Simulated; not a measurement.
# Pb2O: a trial structure relaxed

Aim: relax a trial structure of Pb2O and see where it ends, then test the end with a random kick.

Computed with an electronic-structure code (DFT PBE, scalar-relativistic, plane waves, PAW, unless a step's input says otherwise).

### 1 Starting point

Symmetry: P-43m, No. 215, cubic system. The conventional cell has a = 5.380 Å, b = 5.380 Å, c = 5.380 Å, α = 90.00°, β = 90.00°, γ = 90.00°. Around Pb (site symmetry 3m) lie 2 O at 1.92 to 2.74 Å. O (site symmetry -43m) is surrounded by 4 Pb at 1.92 Å. Around O (site symmetry -43m) lie 4 Pb at 2.74 Å.

Structure file:

```xyz
6
Lattice="5.3800 0.0000 0.0000 0.0000 5.3800 0.0000 0.0000 0.0000 5.3800" Properties=species:S:1:pos:R:3 pbc="T T T"
Pb    1.1083    1.1083    1.1083
Pb    4.2717    4.2717    1.1083
Pb    1.1083    4.2717    4.2717
Pb    4.2717    1.1083    4.2717
O     0.0000    0.0000    0.0000
O     2.6900    2.6900    2.6900
```

The guess is a distorted database cell: Pb2O type (Pn-3m) distorted into a subgroup (P-43m, No. 215).

### 2 The guess as it stands, on a coarse mesh

Contents of input.yaml:

```yaml
crystal:
  lattice:
    - [5.38000011, 0.0, 0.0]
    - [0.0, 5.38000011, 0.0]
    - [0.0, 0.0, 5.38000011]
  atoms:
    - { symbol: Pb, position: [0.20600119, 0.20600119, 0.20600119] }
    - { symbol: Pb, position: [0.79399881, 0.79399881, 0.20600119] }
    - { symbol: Pb, position: [0.20600119, 0.79399881, 0.79399881] }
    - { symbol: Pb, position: [0.79399881, 0.20600119, 0.79399881] }
    - { symbol: O, position: [0.0, 0.0, 0.0] }
    - { symbol: O, position: [0.5, 0.5, 0.5] }
basis:
  ecutwfc: 420
kpoints:
  mp_grid: { grid: [4, 4, 4] }
hamiltonian:
  xc: pbe
scf:
  occupations: { method: gaussian, width: 0.1 }
  lower_state_search: "off"
output:
  forces: true
  stress: true
  eigenvalues: true
```

Run with:

```console
$ dft run input.yaml --threads 1 --pin off --max-ram 2560MiB --backend cpu --events-out ev --progress --plain --runs-dir out
```

The program printed, cut to the lines that bear on the results:

```text
Warning: RAYON_NUM_THREADS=1 ignored (pool sized by the plan → 1); use --threads N
[...]
Pseudopotentials: kind: paw
Pseudopotential: Pb, paw, valence charge 14, recommended cutoff 420 eV (normal), Pb.paw
Pseudopotential: O, paw, valence charge 6, recommended cutoff 420 eV (normal), O.paw
Functional definition: PBE
[...]
Crystal: 6 atoms, lattice volume = 155.721 Å³
Basis set: ecut = 420 eV, 2969 PW (Γ), exchange–correlation on 72×72×72 points (8 copies of the dense FFT grid, shifted against one another)
Bands: 41, of which v1, the nominal top of the filled ones, is band 34 counted from 1 (33 counted from 0)
Symmetry: 24 space group operations
Space group: P-43m (ITA 215), of the structure as read, at distance tolerance 5.4e-5 Å
[...]
SCF converged after 7 iterations
Free energy (F): -48750.461510 eV
[...]
E sigma→0 (E₀):  -48750.451583 eV
Entropy (-TS):   -0.019853 eV (-3.309 meV/atom)
Fermi energy:    8.350026 eV
[...]
--- Forces (eV/Å), atoms counted from 1 ---
  atom   1  Pb     6.41770241     6.41770241     6.41770241
  atom   2  Pb    -6.41770241    -6.41770241     6.41770241
  atom   3  Pb     6.41770241    -6.41770241    -6.41770241
  atom   4  Pb    -6.41770241     6.41770241    -6.41770241
  atom   5  O     -0.00000000    -0.00000000     0.00000000
  atom   6  O      0.00000000     0.00000000     0.00000000
[...]
--- Stress (GPa, compression-positive) ---
       23.251897      -0.000000       0.000000
        0.000000      23.251897      -0.000000
       -0.000000      -0.000000      23.251897
  P = ⅓ Tr σ = 23.2519 GPa (232.519 kbar)
--- Band table (eV; the first three rows and the last of 10) ---
[...]
```

Run time: 9.3 s. Hardware: 1 thread of Arm Neoverse N1, shared host; peak memory 0.33 GiB.

Read-out: pressure 23.3 GPa, largest force 11.12 eV/Å, gap on this mesh none (metal). A guess like this is first relaxed loosely on the coarse mesh.

### 3 A loose first relaxation

input.yaml, as its differences from that of step 2:

```diff
@@ -25 +25,6 @@
   eigenvalues: true
+relax:
+  adjacent_minimum: "off"
+  f_tol: 0.04
+  max_steps: 70
+  cell: { stress_tol: 0.4 }
```

Run with:

```console
$ dft run input.yaml --threads 1 --pin off --max-ram 2560MiB --backend cpu --events-out ev --progress --plain --runs-dir out
```

The program printed:

```text
Warning: RAYON_NUM_THREADS=1 ignored (pool sized by the plan → 1); use --threads N
Engine: dft, aarch64-unknown-linux-gnu
[... 4 set-up lines as earlier in the session ...]
  parameter kappa = 0.804
  parameter beta = 0.06672455060314922
  exchange = pbe_x(kappa = kappa, mu = beta*pi^2/3)
  correlation = pbe_c(beta = beta)
Crystal: 6 atoms, lattice volume = 155.721 Å³
Basis set: ecut = 420 eV, 2969 PW (Γ), exchange–correlation on 72×72×72 points (8 copies of the dense FFT grid, shifted against one another)
Bands: 41, of which v1, the nominal top of the filled ones, is band 34 counted from 1 (33 counted from 0)
[... 2 set-up lines as earlier in the session ...]
k-points: 10 of 64 (time reversal used)
Non-local potential: Pb, projectors of the file, l = 0: 2, l = 1: 2, l = 2: 2, l = 3: 2
Non-local potential: O, projectors of the file, l = 0: 2, l = 1: 2, l = 2: 1
PAW form: soft (Blöchl's): semilocal exchange-correlation on the pseudo side does not see the compensation charge
PAW one-centre angular grid: Pb, 590 points (default); XC on 64 Gauss nodes
PAW one-centre angular grid: O, 110 points (default); XC on 64 Gauss nodes
Initial density: superposition of atomic densities (neutral atoms: chi_scale 0, normalization atom), corrected by the library's trained network
Initial wavefunctions: pseudopotential atomic-orbital guess
Functional: x = pbe(κ = 0.804, μ = 0.2195149727645171), c = pbe(β = 0.06672455060314922)
SCF iter   1: F=—  HF=-48750.561559 eV  |F-HF|=—  |Δ(HF+E_count)|=         —  Δρ=1.99e-2  dr2=1.17e0  ethr=1.77e-3  ⟨swp⟩=8.7  Hψ=2152  notcnv=0  defer=1
preconditioner: auto → Resta (q_TF=auto, 2.376 Å⁻¹)  ε∞=3.6  [insulator: Δε(μ)=0.209 eV  Ē_g=15.296 eV  σ=0.100 eV  W_gap=0.70  n_scr=32 (ndim 8)  ℏωp=24.5 eV  f_vac=0.005  D(μ)=2.49/eV (n_scr^D=18)  ε∞_Penn≈3.6]
SCF iter   2: F=—  HF=-48750.469529 eV  |F-HF|=—  |Δ(HF+E_count)|=   9.20e-2  Δρ=5.70e-3  dr2=1.04e-1  ethr=1.72e-3  ⟨swp⟩=1.2  Hψ=496  notcnv=0  defer=4
SCF iter   3: F=—  HF=-48750.461239 eV  |F-HF|=—  |Δ(HF+E_count)|=   8.29e-3  Δρ=1.23e-3  dr2=2.69e-3  ethr=1.54e-4  ⟨swp⟩=2.0  Hψ=418  notcnv=0  defer=13
SCF iter   4: F=—  HF=-48750.461507 eV  |F-HF|=—  |Δ(HF+E_count)|=   2.68e-4  Δρ=4.46e-4  dr2=2.80e-4  ethr=3.95e-6  ⟨swp⟩=3.3  Hψ=831  notcnv=0  defer=13
SCF iter   5: F=—  HF=-48750.461511 eV  |F-HF|=—  |Δ(HF+E_count)|=   3.43e-6  Δρ=1.02e-4  dr2=1.43e-5  ethr=4.11e-7  ⟨swp⟩=2.0  Hψ=728  notcnv=0  defer=13
SCF iter   6: F=—  HF=-48750.461509 eV  |F-HF|=—  |Δ(HF+E_count)|=   1.79e-6  Δρ=2.15e-5  dr2=9.74e-7  ethr=2.10e-8  ⟨swp⟩=2.1  Hψ=529  notcnv=0  defer=13
SCF iter   7: F=-48750.461510 eV  HF=-48750.461510 eV  |F-HF|=6.54e-8  |Δ(HF+E_count)|=   8.44e-7  Δρ=6.24e-6  dr2=7.67e-8  ethr=1.47e-10  ⟨swp⟩=11.9  Hψ=2226  notcnv=0
SCF 1 converged in 7 iterations: F = -48750.461510 eV  dr2 = 7.67e-8
relax step   1: F+E_penalty+E_count = -48750.46150977 eV  Δ(F+E_penalty+E_count) = +0.000e0 eV  max|allowed force component| = 6.418e0 eV/Å  Δτ_max = 0.0000 Å  P = +23.252 GPa  Ω = 155.721 Å³  (7 SCF iters, dr2 threshold 1.00e-7 eV, accepted)
Crystal: 6 atoms, lattice volume = 160.324 Å³
Basis set: ecut = 420 eV, 3119 PW (Γ), exchange–correlation on 72×72×72 points (8 copies of the dense FFT grid, shifted against one another)
Initial density: handed on by an earlier stage of this run
Initial wavefunctions: those handed on with the density
iter 1 solved again at ethr=7.39e-4 eV; its pass at ethr=3.10e-3 eV (dr2=5.03e-1 eV) is discarded
SCF iter   1: F=—  HF=-48756.442413 eV  |F-HF|=—  |Δ(HF+E_count)|=         —  Δρ=2.13e-2  dr2=5.05e-1  ethr=7.39e-4  ⟨swp⟩=1.1  Hψ=2534  notcnv=0
preconditioner: auto → Resta (q_TF=auto, 2.365 Å⁻¹)  ε∞=3.6  [insulator: Δε(μ)=0.103 eV  Ē_g=14.952 eV  σ=0.100 eV  W_gap=0.50  n_scr=32 (ndim 8)  ℏωp=24.2 eV  f_vac=0.002  D(μ)=2.34/eV (n_scr^D=6)  ε∞_Penn≈3.6]
SCF iter   2: F=—  HF=-48756.350672 eV  |F-HF|=—  |Δ(HF+E_count)|=   9.17e-2  Δρ=7.24e-3  dr2=6.55e-2  ethr=7.39e-4  ⟨swp⟩=2.0  Hψ=809  notcnv=0
preconditioner: auto → Kerker (q_TF=auto, 2.365 Å⁻¹)  [metal: Δε(μ)=0.075 eV  Ē_g=14.946 eV  σ=0.100 eV  W_gap=0.40  n_scr=32 (ndim 8)  ℏωp=24.2 eV  f_vac=0.002  D(μ)=2.58/eV (n_scr^D=18)]
SCF iter   3: F=—  HF=-48756.347050 eV  |F-HF|=—  |Δ(HF+E_count)|=   3.62e-3  Δρ=2.28e-3  dr2=1.06e-2  ethr=9.63e-5  ⟨swp⟩=2.0  Hψ=764  notcnv=0
SCF iter   4: F=—  HF=-48756.347572 eV  |F-HF|=—  |Δ(HF+E_count)|=   5.22e-4  Δρ=4.01e-4  dr2=3.27e-4  ethr=1.56e-5  ⟨swp⟩=2.0  Hψ=567  notcnv=0
SCF iter   5: F=—  HF=-48756.347807 eV  |F-HF|=—  |Δ(HF+E_count)|=   2.34e-4  Δρ=1.14e-4  dr2=2.57e-5  ethr=4.80e-7  ⟨swp⟩=2.0  Hψ=748  notcnv=0
SCF iter   6: F=—  HF=-48756.347819 eV  |F-HF|=—  |Δ(HF+E_count)|=   1.19e-5  Δρ=3.30e-5  dr2=2.20e-6  ethr=3.78e-8  ⟨swp⟩=2.0  Hψ=525  notcnv=0
SCF iter   7: F=-48756.347819 eV  HF=-48756.347819 eV  |F-HF|=3.17e-9  |Δ(HF+E_count)|=   7.97e-7  Δρ=1.18e-5  dr2=3.44e-7  ethr=8.82e-10  ⟨swp⟩=7.7  Hψ=1872  notcnv=0
SCF 2 converged in 7 iterations: F = -48756.347819 eV  dr2 = 3.44e-7
relax step   2: F+E_penalty+E_count = -48756.34781943 eV  Δ(F+E_penalty+E_count) = -5.886e0 eV  max|allowed force component| = 2.247e0 eV/Å  Δτ_max = 0.1949 Å  P = +5.857 GPa  Ω = 160.324 Å³  energy of the carried Pulay correction = -4.471e-3 eV  (7 SCF iters, dr2 threshold 6.00e-7 eV, accepted)
Crystal: 6 atoms, lattice volume = 150.620 Å³
Basis set: ecut = 420 eV, 2945 PW (Γ), exchange–correlation on 72×72×72 points (8 copies of the dense FFT grid, shifted against one another)
iter 1 solved again at ethr=1.94e-4 eV; its pass at ethr=3.10e-3 eV (dr2=1.32e-1 eV) is discarded
SCF iter   1: F=—  HF=-48757.618929 eV  |F-HF|=—  |Δ(HF+E_count)|=         —  Δρ=7.80e-3  dr2=1.30e-1  ethr=1.94e-4  ⟨swp⟩=1.2  Hψ=2320  notcnv=0
preconditioner: auto → Resta (q_TF=auto, 2.390 Å⁻¹)  ε∞=3.7  [insulator: Δε(μ)=0.760 eV  Ē_g=15.099 eV  σ=0.100 eV  W_gap=0.57  n_scr=32 (ndim 8)  ℏωp=24.9 eV  f_vac=0.000  D(μ)=3.56/eV (n_scr^D=26)  ε∞_Penn≈3.7]
SCF iter   2: F=—  HF=-48757.596667 eV  |F-HF|=—  |Δ(HF+E_count)|=   2.23e-2  Δρ=4.12e-3  dr2=3.72e-2  ethr=1.92e-4  ⟨swp⟩=2.2  Hψ=755  notcnv=0
SCF iter   3: F=—  HF=-48757.593481 eV  |F-HF|=—  |Δ(HF+E_count)|=   3.19e-3  Δρ=1.06e-3  dr2=1.84e-3  ethr=5.47e-5  ⟨swp⟩=2.7  Hψ=683  notcnv=0
SCF iter   4: F=—  HF=-48757.593932 eV  |F-HF|=—  |Δ(HF+E_count)|=   4.51e-4  Δρ=2.60e-4  dr2=8.56e-5  ethr=2.71e-6  ⟨swp⟩=2.0  Hψ=748  notcnv=0
SCF iter   5: F=—  HF=-48757.593916 eV  |F-HF|=—  |Δ(HF+E_count)|=   1.60e-5  Δρ=8.26e-5  dr2=1.34e-5  ethr=1.26e-7  ⟨swp⟩=2.0  Hψ=551  notcnv=0
SCF iter   6: F=-48757.593919 eV  HF=-48757.593919 eV  |F-HF|=8.25e-8  |Δ(HF+E_count)|=   3.10e-6  Δρ=1.41e-5  dr2=2.52e-7  ethr=8.82e-10  ⟨swp⟩=6.5  Hψ=2101  notcnv=0
SCF 3 converged in 6 iterations: F = -48757.593919 eV  dr2 = 2.52e-7
relax step   3: F+E_penalty+E_count = -48757.59391936 eV  Δ(F+E_penalty+E_count) = -1.246e0 eV  max|allowed force component| = 7.549e-1 eV/Å  Δτ_max = 0.1489 Å  P = +5.474 GPa  Ω = 150.620 Å³  energy of the carried Pulay correction = +5.111e-3 eV  (6 SCF iters, dr2 threshold 6.00e-7 eV, accepted)
Crystal: 6 atoms, lattice volume = 164.535 Å³
Basis set: ecut = 420 eV, 3191 PW (Γ), exchange–correlation on 72×72×72 points (8 copies of the dense FFT grid, shifted against one another)
iter 1 solved again at ethr=1.18e-4 eV; its pass at ethr=3.10e-3 eV (dr2=8.04e-2 eV) is discarded
SCF iter   1: F=—  HF=-48757.947608 eV  |F-HF|=—  |Δ(HF+E_count)|=         —  Δρ=6.76e-3  dr2=8.50e-2  ethr=1.18e-4  ⟨swp⟩=1.0  Hψ=2305  notcnv=0
preconditioner: auto → LDOS  [metal: Δε(μ)=0.032 eV  Ē_g=14.781 eV  σ=0.100 eV  W_gap=0.18  n_scr=32 (ndim 8)  ℏωp=23.9 eV  f_vac=0.011  D(μ)=2.92/eV (n_scr^D=18)  β→1.0]
SCF iter   2: F=—  HF=-48757.939838 eV  |F-HF|=—  |Δ(HF+E_count)|=   7.77e-3  Δρ=3.73e-3  dr2=2.10e-2  ethr=1.18e-4  ⟨swp⟩=2.0  Hψ=820  notcnv=0
preconditioner: auto → Kerker (q_TF=auto, 2.355 Å⁻¹)  [metal: Δε(μ)=0.020 eV  Ē_g=14.799 eV  σ=0.100 eV  W_gap=0.11  n_scr=32 (ndim 8)  ℏωp=23.9 eV  f_vac=0.007  D(μ)=3.38/eV (n_scr^D=18)  β→0.5]
SCF iter   3: F=—  HF=-48757.934164 eV  |F-HF|=—  |Δ(HF+E_count)|=   5.67e-3  Δρ=1.33e-3  dr2=2.78e-3  ethr=3.09e-5  ⟨swp⟩=2.0  Hψ=749  notcnv=0
SCF iter   4: F=—  HF=-48757.934181 eV  |F-HF|=—  |Δ(HF+E_count)|=   1.65e-5  Δρ=5.06e-4  dr2=5.40e-4  ethr=4.09e-6  ⟨swp⟩=2.0  Hψ=450  notcnv=0
SCF iter   5: F=—  HF=-48757.934561 eV  |F-HF|=—  |Δ(HF+E_count)|=   3.80e-4  Δρ=2.76e-4  dr2=1.74e-4  ethr=7.94e-7  ⟨swp⟩=1.0  Hψ=410  notcnv=0
SCF iter   6: F=—  HF=-48757.934612 eV  |F-HF|=—  |Δ(HF+E_count)|=   5.11e-5  Δρ=7.02e-5  dr2=1.62e-5  ethr=2.56e-7  ⟨swp⟩=2.1  Hψ=534  notcnv=0
SCF iter   7: F=—  HF=-48757.934617 eV  |F-HF|=—  |Δ(HF+E_count)|=   4.87e-6  Δρ=1.79e-5  dr2=1.01e-6  ethr=2.38e-8  ⟨swp⟩=2.0  Hψ=532  notcnv=0
SCF iter   8: F=-48757.934617 eV  HF=-48757.934617 eV  |F-HF|=3.65e-8  |Δ(HF+E_count)|=   2.31e-7  Δρ=4.70e-6  dr2=5.37e-8  ethr=8.82e-10  ⟨swp⟩=7.5  Hψ=1873  notcnv=0
SCF 4 converged in 8 iterations: F = -48757.934617 eV  dr2 = 5.37e-8
relax step   4: F+E_penalty+E_count = -48757.93461697 eV  Δ(F+E_penalty+E_count) = -3.407e-1 eV  max|allowed force component| = 9.031e-3 eV/Å  Δτ_max = 0.0650 Å  P = -0.313 GPa  Ω = 164.535 Å³  energy of the carried Pulay correction = -8.449e-3 eV  (8 SCF iters, dr2 threshold 6.00e-7 eV, accepted)
Basis set: ecut = 420 eV, 3191 PW (Γ), exchange–correlation on 80×80×80 points (8 copies of the dense FFT grid, shifted against one another)
Initial wavefunctions: pseudopotential atomic-orbital guess (no wavefunctions were taken with the density)
iter 1 solved again at ethr=7.49e-8 eV; its pass at ethr=3.10e-3 eV (dr2=5.09e-5 eV) is discarded
SCF iter   1: F=—  HF=-48757.946317 eV  |F-HF|=—  |Δ(HF+E_count)|=         —  Δρ=2.97e-4  dr2=2.67e-5  ethr=7.49e-8  ⟨swp⟩=3.9  Hψ=3010  notcnv=0
preconditioner: auto → Kerker (q_TF=auto, 2.355 Å⁻¹)  [metal: Δε(μ)=0.022 eV  Ē_g=14.795 eV  σ=0.100 eV  W_gap=0.12  n_scr=32 (ndim 8)  ℏωp=23.9 eV  f_vac=0.005  D(μ)=3.31/eV (n_scr^D=18)]
SCF iter   2: F=—  HF=-48757.946428 eV  |F-HF|=—  |Δ(HF+E_count)|=   1.10e-4  Δρ=1.40e-4  dr2=3.89e-6  ethr=3.92e-8  ⟨swp⟩=2.0  Hψ=748  notcnv=0
SCF iter   3: F=—  HF=-48757.946473 eV  |F-HF|=—  |Δ(HF+E_count)|=   4.51e-5  Δρ=2.62e-5  dr2=2.80e-7  ethr=5.72e-9  ⟨swp⟩=2.0  Hψ=750  notcnv=0
iter 4 did not close the SCF: its close was put off for the readings that it lacked (scf_convergence_deferred on its scf_iter line)
SCF iter   4: F=-48757.946474 eV  HF=-48757.946474 eV  |F-HF|=1.69e-9  |Δ(HF+E_count)|=   1.42e-6  Δρ=1.27e-6  dr2=3.58e-9  ethr=4.12e-10  ⟨swp⟩=2.0  Hψ=750  notcnv=0
iter 5 did not close the SCF: its close was put off for the readings that it lacked (scf_convergence_deferred on its scf_iter line)
SCF iter   5: F=-48757.946474 eV  HF=-48757.946474 eV  |F-HF|=1.82e-10  |Δ(HF+E_count)|=   2.07e-9  Δρ=5.59e-7  dr2=1.17e-9  ethr=5.26e-12  ⟨swp⟩=2.0  Hψ=492  notcnv=0
SCF iter   6: F=-48757.946474 eV  HF=-48757.946474 eV  |F-HF|=8.00e-11  |Δ(HF+E_count)|=  5.24e-10  Δρ=2.49e-7  dr2=1.51e-10  ethr=1.72e-12  ⟨swp⟩=3.3  Hψ=1490  notcnv=0
SCF 5 converged in 6 iterations: F = -48757.946474 eV  dr2 = 1.51e-10
relax step   5: F+E_penalty+E_count = -48757.94647409 eV  Δ(F+E_penalty+E_count) = -1.186e-2 eV  max|allowed force component| = 9.030e-3 eV/Å  Δτ_max = 0.0000 Å  P = -0.197 GPa  Ω = 164.535 Å³  stress off target by 1.97e-1 GPa  SCF on the basis re-selected at this cell (its energy is not comparable with the rows above)  (6 SCF iters)
basis re-selected at this cell: Δ(F+E_penalty+E_count) = -1.186e-2 eV, ΔP = +0.117 GPa vs the last step (what re-selecting the basis moved, of the pressure what is left beyond the Pulay correction that the steps carried, after the strain that the cell walked since its last selection, with what the two solves' SCF thresholds leave and, on support functions, any second-order correction that the steps lacked; it is no measure of the basis error at this ecutwfc). The dense FFT grid was sized anew with the basis: this SCF ran on 40×40×40 points, the steps before it on 36×36×36, so part of this shift can come from that change (see relax.cell in the input reference). This SCF's stress stands 1.97e-1 GPa from its target on what of the cell is left free (relax.cell.stress_tol is 4.00e-1 GPa) and its largest allowed force component is 9.03e-3 eV/Å (relax.f_tol is 4.00e-2 eV/Å): within both
SCF converged after 6 iterations
Free energy (F): -48757.946474 eV
Harris-Foulkes:  -48757.946474 eV  (|F-HF|=8.00e-11)
Internal energy: -48757.929941 eV  (E = F + TS)
E sigma→0 (E₀):  -48757.938208 eV
Entropy (-TS):   -0.016533 eV (-2.755 meV/atom)
Fermi energy:    7.421760 eV
--- Per-component energies (eV) ---
  E_band       = -304.149463
  E_kinetic    = 1496.088172
  E_local      = -5555.740926  (includes V_loc(G=0)·N_el)
  E_nonlocal   = 1497.716436
  E_hartree    = 2188.672894
  E_xc         = -1026.950476
  E_vxc        = -712.902620  (∫ρ·V_xc dr)
  E_paw        = -41936.483120  (= ΣΔE_a)
  E_vpaw       = -1406.661757  (= ΣTr[D̂ρ^β])
  E_aug_tail   = 0.005008  (compensation charges beyond the density's cutoff)
  E_ewald      = -5421.237929
  E_smearing   = -0.016533  (= −TS)
  E_closure    = 0.000000  (closes the sum)
  Σ components = -48757.946474   (vs F -48757.946474, Δ=0.00e0)
--- Forces (eV/Å), atoms counted from 1 ---
  atom   1  Pb     0.00902991     0.00902991     0.00902991
  atom   2  Pb    -0.00902991    -0.00902991     0.00902991
  atom   3  Pb     0.00902991    -0.00902991    -0.00902991
  atom   4  Pb    -0.00902991     0.00902991    -0.00902991
  atom   5  O     -0.00000000     0.00000000     0.00000000
  atom   6  O      0.00000000    -0.00000000    -0.00000000
  max |Σ_I F_I| component: 1.45e-17 eV/Å
--- Stress (GPa, compression-positive) ---
       -0.196520      -0.000000       0.000000
       -0.000000      -0.196520      -0.000000
       -0.000000      -0.000000      -0.196520
  P = ⅓ Tr σ = -0.1965 GPa (-1.965 kbar)
--- Band table (eV; the first three rows and the last of 10) ---
  k-point 0: bands = ["-10.7484", "-9.6491", "-9.0024", "-9.0024", "-8.9576", "-8.9576", "-8.9576", "-8.8803", "-8.8803", "-8.8803", "-8.8497", "-8.8497", "-8.8497", "-8.8103", "-8.8103", "-8.7304", "-8.7304", "-8.7304", "-8.7267", "-8.7267", "-8.7267", "-7.7639", "-0.5611", "0.1866", "0.1866", "0.1866", "3.9049", "3.9049", "3.9049", "5.6426", "5.6426", "6.8837", "6.8837", "6.8837", "9.5671", "9.5671", "9.5671", "10.0954", "12.7004", "12.7004", "12.7004"]
  k-point 1: bands = ["-10.6449", "-9.9349", "-8.9911", "-8.9790", "-8.9553", "-8.9442", "-8.9442", "-8.8700", "-8.8638", "-8.8638", "-8.8559", "-8.8559", "-8.8487", "-8.8178", "-8.8008", "-8.7509", "-8.7509", "-8.7454", "-8.7300", "-8.7300", "-8.4754", "-7.8385", "-0.5930", "-0.1011", "0.2114", "0.2114", "3.9138", "3.9138", "4.2844", "6.0014", "6.2579", "6.5331", "6.6873", "6.6873", "8.5245", "9.5281", "9.5281", "10.5564", "10.9171", "12.0928", "12.0928"]
  k-point 2: bands = ["-10.3612", "-10.3421", "-8.9677", "-8.9676", "-8.9250", "-8.9250", "-8.9233", "-8.9230", "-8.8781", "-8.8781", "-8.8349", "-8.8347", "-8.8159", "-8.8159", "-8.7942", "-8.7942", "-8.7759", "-8.7755", "-8.7317", "-8.7317", "-8.0830", "-8.0829", "-0.4932", "-0.4890", "0.2370", "0.2370", "3.9186", "3.9186", "5.2048", "5.2168", "6.5235", "6.5235", "7.0256", "7.0312", "8.4897", "8.4909", "9.4396", "9.4396", "11.5807", "11.5819", "11.9515"]
  k-point 9: bands = ["-10.7428", "-9.6610", "-8.9572", "-8.9572", "-8.9572", "-8.9397", "-8.9397", "-8.9397", "-8.8683", "-8.8683", "-8.8683", "-8.8620", "-8.8620", "-8.8312", "-8.8312", "-8.7451", "-8.7451", "-8.7451", "-8.7355", "-8.7355", "-8.7355", "-7.5533", "-0.4698", "-0.4698", "-0.4698", "1.8356", "3.1804", "3.1804", "3.1804", "6.6496", "6.6496", "6.6496", "6.7612", "6.7612", "6.7612", "8.8583", "11.9274", "11.9274", "11.9274", "11.9383", "11.9383"]
--- Relaxed structure (4 steps of the walk, 4 accepted, 1 SCFs on fresh bases) ---
  F+E_penalty+E_count = -48757.94647409 eV   max|allowed force component| = 9.030e-3 eV/Å   (the final SCF, on the basis selected at the relaxed cell)
  cell:  # Å, volume = 164.5354 Å³
    - [5.479653800961267, 3.0814879110195774e-33, -1.4893850675110036e-32]
    - [2.5679065925163142e-33, 5.479653800961267, -1.6434594630619825e-32]
    - [-1.2839525401119082e-32, -1.6434594630641923e-32, 5.479653800961267]
  atoms:
    - { symbol: Pb, position: [0.24988210687394755, 0.24988210687394755, 0.24988210687394755] }
    - { symbol: Pb, position: [0.7501178931260524, 0.7501178931260524, 0.24988210687394755] }
    - { symbol: Pb, position: [0.24988210687394755, 0.7501178931260524, 0.7501178931260524] }
    - { symbol: Pb, position: [0.7501178931260524, 0.24988210687394755, 0.7501178931260524] }
    - { symbol: O, position: [1.9346358072585285e-18, 1.7196762731186951e-18, 2.149595341398374e-19] }
    - { symbol: O, position: [0.49999999999999994, 0.49999999999999994, 0.49999999999999994] }
```

Run time: 57 s. Hardware: 1 thread of Arm Neoverse N1, shared host; peak memory 0.37 GiB.

Relaxation path:

```csv
step,E - E(step 1) (eV/cell),largest force component (eV/Å),pressure (GPa),volume (Å³)
1,0.0000,6.4177,23.25,155.72
2,-5.8863,2.2465,5.86,160.32
3,-7.1324,0.7549,5.47,150.62
4,-7.4731,0.0090,-0.31,164.54
5,-7.4850,0.0090,-0.20,164.54
```

Step 1 is the start. Step 5 repeats the geometry before it on a plane-wave basis chosen anew for that cell, so its energy need not be comparable with the rows above.

|  | before | after | change |
| --- | --- | --- | --- |
| a (Å) | 5.380 | 5.480 | +1.9 % |
| b (Å) | 5.380 | 5.480 | +1.9 % |
| c (Å) | 5.380 | 5.480 | +1.9 % |
| volume (Å³/atom) | 25.95 | 27.42 | +5.7 % |
| shortest distance (Å) | 1.920 | 2.372 | +23.5 % |
| space group (0.01 Å) | P-43m | Pn-3m | changed |

Forces and stress were held to the start's 24 operations: a distortion of lower symmetry was not tested.

(Continued in part 2 of 3.)
